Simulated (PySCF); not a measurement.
# BH9NPSi2: a tour of settings

Aim: see how BH9NPSi2 (`[SiH3]N([SiH3])BP`) answers to the choice of functional, basis, grid and SCF options, and what happens with inputs that are wrong on purpose.

Programs: PySCF 2.14.0, with density-fitted response routines of our own. Each step states its level of theory. These are calculated values for one molecule in the gas phase, unless marked as measured. Atoms are numbered from 0 throughout.

**1. The starting structure**

14 atoms, charge 0, multiplicity 1; geometry from: GFN2-xTB.

Bonds of the start (Å): Si0–N1 1.76, N1–Si2 1.76, N1–B3 1.40, B3–P4 1.90, Si0–H5 1.46, Si0–H6 1.47, Si0–H7 1.46, Si2–H8 1.46, Si2–H9 1.46, Si2–H10 1.47, B3–H11 1.17, P4–H12 1.38, P4–H13 1.38.

**2. Nuclear shieldings: PBE0/pcSseg-1**

What the job is given:

```
{"job": {"kind": "nmr", "xc": "PBE0", "basis": "pcSseg-1"}, "charge": 0, "multiplicity": 1}
Si    -1.604429    -1.253009    -0.144429
N     -0.277593    -0.215960     0.369481
Si    -0.636591     1.491749     0.617217
B      1.020719    -0.723357     0.525798
P      2.507599     0.371053     0.980720
H     -2.672323    -1.122384     0.847662
H     -2.035411    -0.776930    -1.462026
H     -1.116429    -2.625346    -0.214405
H     -2.068604     1.571590     0.900603
H      0.159851     1.966347     1.746671
H     -0.318111     2.204214    -0.625279
H      1.205769    -1.880815     0.446117
H      3.468217    -0.334389     0.279166
H      2.366657     1.326765    -0.009438
```

Level: GIAO PBE0/pcSseg-1 NMR shielding, non-relativistic, gas phase.

The run is started by

```bash
$ OMP_NUM_THREADS=1 python probes_run.py task.json out
```

The driver reads the jobs from task.json and runs them one after another.

Output:

```text
coarse grid: 12600 points
cycle   1  E = -1004.8118938271  dE =  1.914e-01  |g| = 3.954e-01  |ddm| = 3.293e+00
cycle   2  E = -1004.7722634153  dE =  3.963e-02  |g| = 5.774e-01  |ddm| = 8.070e-01
cycle   3  E = -1004.8467446620  dE = -7.448e-02  |g| = 7.216e-02  |ddm| = 5.125e-01
cycle   4  E = -1004.8479383875  dE = -1.194e-03  |g| = 2.186e-02  |ddm| = 9.653e-02
cycle   5  E = -1004.8480640740  dE = -1.257e-04  |g| = 4.417e-03  |ddm| = 2.934e-02
cycle   6  E = -1004.8480692227  dE = -5.149e-06  |g| = 1.597e-03  |ddm| = 7.686e-03
final grid: 106328 points
cycle   7  E = -1004.8728281455  dE = -1.706e-05  |g| = 6.341e-03  |ddm| = 2.476e-02
cycle   8  E = -1004.8728162687  dE =  1.188e-05  |g| = 9.395e-03  |ddm| = 1.605e-02
cycle   9  E = -1004.8728387927  dE = -2.252e-05  |g| = 1.109e-03  |ddm| = 9.333e-03
cycle  10  E = -1004.8728390599  dE = -2.672e-07  |g| = 1.908e-04  |ddm| = 1.013e-03
cycle  11  E = -1004.8728390695  dE = -9.637e-09  |g| = 3.671e-05  |ddm| = 2.653e-04
cycle  12  E = -1004.8728390699  dE = -3.552e-10  |g| = 1.001e-05  |ddm| = 6.042e-05
converged SCF energy = -1004.8728390699

GIAO shielding tensors (ppm)
atom      isotropic    diamagn.    paramagn.     s11        s22        s33       span
  0 Si     381.582     880.000    -498.418    311.163    376.493    457.090    145.927
  1 N      154.645     329.793    -175.148     35.904    148.468    279.564    243.660
  2 Si     401.597     881.082    -479.484    367.682    379.396    457.713     90.031
  3 B       43.753     197.489    -153.735    -14.153     34.885    110.528    124.681
  4 P      555.844     968.597    -412.754    503.903    543.999    619.629    115.726
  5 H       26.768      29.428      -2.660     23.271     25.390     31.642      8.371
  6 H       26.801      29.668      -2.867     23.387     25.152     31.863      8.476
  7 H       26.823      29.504      -2.681     23.629     25.694     31.145      7.516
  8 H       26.993      29.996      -3.003     23.421     26.208     31.351      7.931
  9 H       26.824      30.100      -3.276     22.706     27.232     30.534      7.828
 10 H       26.919      30.482      -3.563     24.019     24.909     31.829      7.810
 11 H       25.155      31.870      -6.715     22.449     24.119     28.896      6.447
 12 H       29.786      30.747      -0.961     24.988     26.686     37.685     12.697
 13 H       29.891      31.643      -1.752     24.509     28.896     36.269     11.760
```

Run time: 12 s. Hardware: 1 thread of Arm Neoverse V2, shared host; peak memory 0.72 GiB.

The references, computed at this level on geometries of the same kind, shield at (ppm): 1H TMS 31.72, 29Si TMS 349.2, 15N NH3 267.7, 31P H3PO4 318.4, 11B BF3·OEt2 100.1. Their shielding less the atom's gives the shift. The references are single molecules in the gas phase, so shifts against H2O, NH3, PH3, H3PO4 or CFCl3 are not on the usual liquid scales and can be off by tens of ppm. Atoms listed in one row are averaged.

```csv
atoms,environment,σ (ppm),δ (ppm)
H11,"hydrogen on a boron bonded to N, P",25.15,6.56
"H5, H6, H7, H8, H9, H10",hydrogen on a silicon bonded to N,26.85,4.86
"H12, H13",hydrogen on a phosphorus bonded to B,29.84,1.88
"Si0, Si2","silicon bonded to N, 3 H",391.6,-42.4
N1,"nitrogen bonded to B, 2 Si",154.6,113.1
B3,"boron bonded to N, P, H",43.8,56.3
P4,"phosphorus bonded to B, 2 H",555.8,-237.5
```

Charges from the same density, by scheme (e):

```csv
atoms,Mulliken,IAO,Hirshfeld,ESP fit
"Si0, Si2",0.60,0.74,0.36,0.51
N1,-0.91,-0.74,-0.29,-0.46
B3,0.17,-0.07,0.08,0.29
P4,-0.18,0.05,-0.01,-0.38
```

Mayer bond orders: Si0–N1 0.84, N1–Si2 0.85, N1–B3 1.24, B3–P4 1.08.

**3. Excited states and response: PBE0/def2-SVPD**

Settings changed since step 2:

```diff
@@ -1,2 +1,2 @@
-{"job": {"kind": "nmr", "xc": "PBE0", "basis": "pcSseg-1"}, "charge": 0, "multiplicity": 1}
+{"job": {"kind": "uv", "xc": "PBE0", "basis": "def2-SVPD", "nstates": 6, "ntriplets": 2}, "charge": 0, "multiplicity": 1}
 Si    -1.604429    -1.253009    -0.144429
```

Level: TDDFT PBE0/def2-SVPD, vertical, gas phase, core orbitals frozen in the response.

Output:

```text
coarse grid: 12600 points
cycle   1  E = -1004.4276255409  dE =  1.710e-01  |g| = 3.827e-01  |ddm| = 4.873e+00
cycle   2  E = -1004.3850791229  dE =  4.255e-02  |g| = 5.710e-01  |ddm| = 1.342e+00
cycle   3  E = -1004.4619864176  dE = -7.691e-02  |g| = 6.743e-02  |ddm| = 7.407e-01
cycle   4  E = -1004.4630922310  dE = -1.106e-03  |g| = 2.249e-02  |ddm| = 1.702e-01
cycle   5  E = -1004.4632495325  dE = -1.573e-04  |g| = 4.717e-03  |ddm| = 4.811e-02
cycle   6  E = -1004.4632567083  dE = -7.176e-06  |g| = 1.165e-03  |ddm| = 9.727e-03
final grid: 106328 points
cycle   7  E = -1004.5789935784  dE = -1.662e-05  |g| = 5.914e-03  |ddm| = 9.160e-02
cycle   8  E = -1004.5789808007  dE =  1.278e-05  |g| = 9.222e-03  |ddm| = 2.049e-02
cycle   9  E = -1004.5790034134  dE = -2.261e-05  |g| = 9.367e-04  |ddm| = 1.215e-02
cycle  10  E = -1004.5790036300  dE = -2.166e-07  |g| = 1.592e-04  |ddm| = 1.524e-03
cycle  11  E = -1004.5790036379  dE = -7.971e-09  |g| = 4.124e-05  |ddm| = 3.181e-04
cycle  12  E = -1004.5790036385  dE = -5.778e-10  |g| = 1.021e-05  |ddm| = 1.031e-04
converged SCF energy = -1004.5790036385

Static polarisability (au): isotropic 100.822, principal 80.839 99.449 122.179

Singlet excitations
state   eV       nm        f      main configurations
  1   5.3432    232.0   0.07230   H->L 0.92
  2   5.7749    214.7   0.01317   H->L+1 0.95
  3   6.3737    194.5   0.04627   H->L+2 0.86
  4   6.7149    184.6   0.08759   H-1->L 0.56, H-2->L 0.29
  5   6.7396    184.0   0.00867   H->L+3 0.81
  6   6.7837    182.8   0.01133   H->L+5 0.75, H-1->L+1 0.08

Triplet excitations (Tamm-Dancoff, eV): 4.4575 5.4270
```

Wall time 15 s (1 thread of Arm Neoverse V2, shared host); peak memory 0.77 GiB.

The orbitals next to the gap, with their largest atomic shares:

```csv
orbital,eV,atoms
HOMO−3,-9.69,"Si0 23 %, H7 18 %, Si2 18 %"
HOMO−2,-8.92,"P4 29 %, B3 21 %, H11 11 %"
HOMO−1,-8.49,"N1 38 %, B3 13 %, Si0 10 %"
HOMO,-7.05,"P4 57 %, B3 14 %, N1 9 %"
LUMO,-0.54,"B3 39 %, P4 18 %, N1 18 %"
LUMO+1,-0.23,"Si2 21 %, Si0 19 %, B3 8 %"
LUMO+2,0.38,"Si2 23 %, B3 15 %, Si0 15 %"
```

With each of the 6 states as a Gaussian band of 0.4 eV half-width at 1/e, the curve within the window shown has maxima at 231 nm (ε 3,100), 187 nm (ε 5,400) L/(mol cm). Beyond the last state computed it falls off for lack of states. The curve at chosen wavelengths:

| nm | ε (L/mol/cm) |
| --- | --- |
| 175 | 2025 |
| 178 | 3246 |
| 182 | 4710 |
| 185 | 5292 |
| 189 | 5191 |
| 192 | 4610 |
| 196 | 3547 |
| 199 | 2763 |
| 203 | 1951 |
| 206 | 1583 |
| 209 | 1433 |
| 213 | 1536 |
| 216 | 1789 |
| 220 | 2256 |
| 223 | 2617 |
| 227 | 2982 |
| 230 | 3103 |
| 233 | 3067 |
| 237 | 2790 |
| 240 | 2455 |
| 244 | 1930 |
| 247 | 1533 |
| 251 | 1062 |
| 254 | 773 |
| 258 | 481 |
| 261 | 325 |

Further results of this job:

```csv
property,computed
dipole moment (D),1.50
polarisability (Å³),14.94
HOMO–LUMO gap (eV),6.51
−ε(HOMO) (eV),7.05
```

**4. TDDFT and polarisability: KT2/3-21G**

Settings changed since step 3:

```diff
@@ -1,2 +1,2 @@
-{"job": {"kind": "uv", "xc": "PBE0", "basis": "def2-SVPD", "nstates": 6, "ntriplets": 2}, "charge": 0, "multiplicity": 1}
+{"job": {"kind": "uv", "xc": "KT2", "basis": "3-21G", "nstates": 12, "ntriplets": 2, "tda": false, "scf": {"max_cycle": 1}}, "charge": 2, "multiplicity": 1}
 Si    -1.604429    -1.253009    -0.144429
```

Method: TDDFT KT2/3-21G, vertical, gas phase, core orbitals frozen in the response.

Output:

```text
final grid: 106328 points
cycle   1  E = -1008.3093276905  dE =  6.331e-01  |g| = 5.324e-01  |ddm| = 3.340e+00
SCF not converged, last energy = -1008.3093276905
```

It took 1.1 s on 1 thread of Arm Neoverse V2, shared host; peak memory 0.45 GiB.

**What went wrong.** The cap of 1 cycle ended the SCF at a gradient of 5.3e-01. Besides, the charge was set to +2 in this input. The remedy is to raise the cap, and undo the other change. Numbers printed on the way are no properties of the molecule.

**5. Nuclear shieldings: LDA/pcSseg-1**

Settings changed since step 4:

```diff
@@ -1,2 +1,2 @@
-{"job": {"kind": "uv", "xc": "KT2", "basis": "3-21G", "nstates": 12, "ntriplets": 2, "tda": false, "scf": {"max_cycle": 1}}, "charge": 2, "multiplicity": 1}
+{"job": {"kind": "nmr", "xc": "LDA", "basis": "pcSseg-1", "pop": false}, "charge": 0, "multiplicity": 1}
 Si    -1.604429    -1.253009    -0.144429
```

Method: GIAO LDA/pcSseg-1 NMR shielding, non-relativistic, gas phase.

Output:

```text
coarse grid: 12600 points
cycle   1  E = -1000.9203427787  dE =  1.661e-01  |g| = 5.176e-01  |ddm| = 3.367e+00
cycle   2  E = -1000.6926933022  dE =  2.276e-01  |g| = 1.093e+00  |ddm| = 1.559e+00
cycle   3  E = -1000.9793349754  dE = -2.866e-01  |g| = 1.608e-01  |ddm| = 1.172e+00
cycle   4  E = -1000.9853587258  dE = -6.024e-03  |g| = 5.446e-02  |ddm| = 2.253e-01
cycle   5  E = -1000.9861734963  dE = -8.148e-04  |g| = 1.355e-02  |ddm| = 7.998e-02
cycle   6  E = -1000.9862214053  dE = -4.791e-05  |g| = 6.768e-03  |ddm| = 2.730e-02
cycle   7  E = -1000.9862358109  dE = -1.441e-05  |g| = 8.929e-04  |ddm| = 1.103e-02
cycle   8  E = -1000.9862361105  dE = -2.996e-07  |g| = 1.668e-04  |ddm| = 1.620e-03
final grid: 106328 points
cycle   9  E = -1000.9976035277  dE = -1.579e-05  |g| = 1.806e-03  |ddm| = 1.969e-02
cycle  10  E = -1000.9976012511  dE =  2.277e-06  |g| = 3.688e-03  |ddm| = 5.429e-03
cycle  11  E = -1000.9976043036  dE = -3.052e-06  |g| = 5.988e-04  |ddm| = 3.348e-03
cycle  12  E = -1000.9976043928  dE = -8.926e-08  |g| = 1.181e-04  |ddm| = 8.321e-04
cycle  13  E = -1000.9976043962  dE = -3.385e-09  |g| = 2.471e-05  |ddm| = 1.946e-04
cycle  14  E = -1000.9976043964  dE = -1.689e-10  |g| = 6.648e-06  |ddm| = 4.258e-05
converged SCF energy = -1000.9976043964

GIAO shielding tensors (ppm)
atom      isotropic    diamagn.    paramagn.     s11        s22        s33       span
  0 Si     345.695     881.650    -535.955    259.228    337.765    440.091    180.863
  1 N      140.015     326.749    -186.734     19.103    131.212    269.731    250.628
  2 Si     371.873     882.681    -510.808    330.495    343.065    442.060    111.565
  3 B       33.898     199.305    -165.407    -27.832     25.739    103.787    131.619
  4 P      535.284     969.283    -433.999    474.206    517.848    613.798    139.591
  5 H       25.914      28.940      -3.026     22.444     24.589     30.709      8.264
  6 H       25.951      29.162      -3.212     22.596     24.319     30.937      8.341
  7 H       26.019      28.934      -2.915     22.991     24.917     30.148      7.156
  8 H       26.181      29.408      -3.227     22.704     25.474     30.364      7.659
  9 H       25.962      29.572      -3.609     21.906     26.387     29.594      7.689
 10 H       26.122      29.980      -3.858     23.222     24.161     30.983      7.762
 11 H       24.418      31.570      -7.152     21.284     23.492     28.478      7.194
 12 H       29.102      30.048      -0.947     24.406     25.967     36.932     12.526
 13 H       29.229      31.069      -1.840     23.960     27.980     35.746     11.786
```

It took 13 s on 1 thread of Arm Neoverse V2, shared host; peak memory 0.58 GiB.


[end of part 1 of 2]
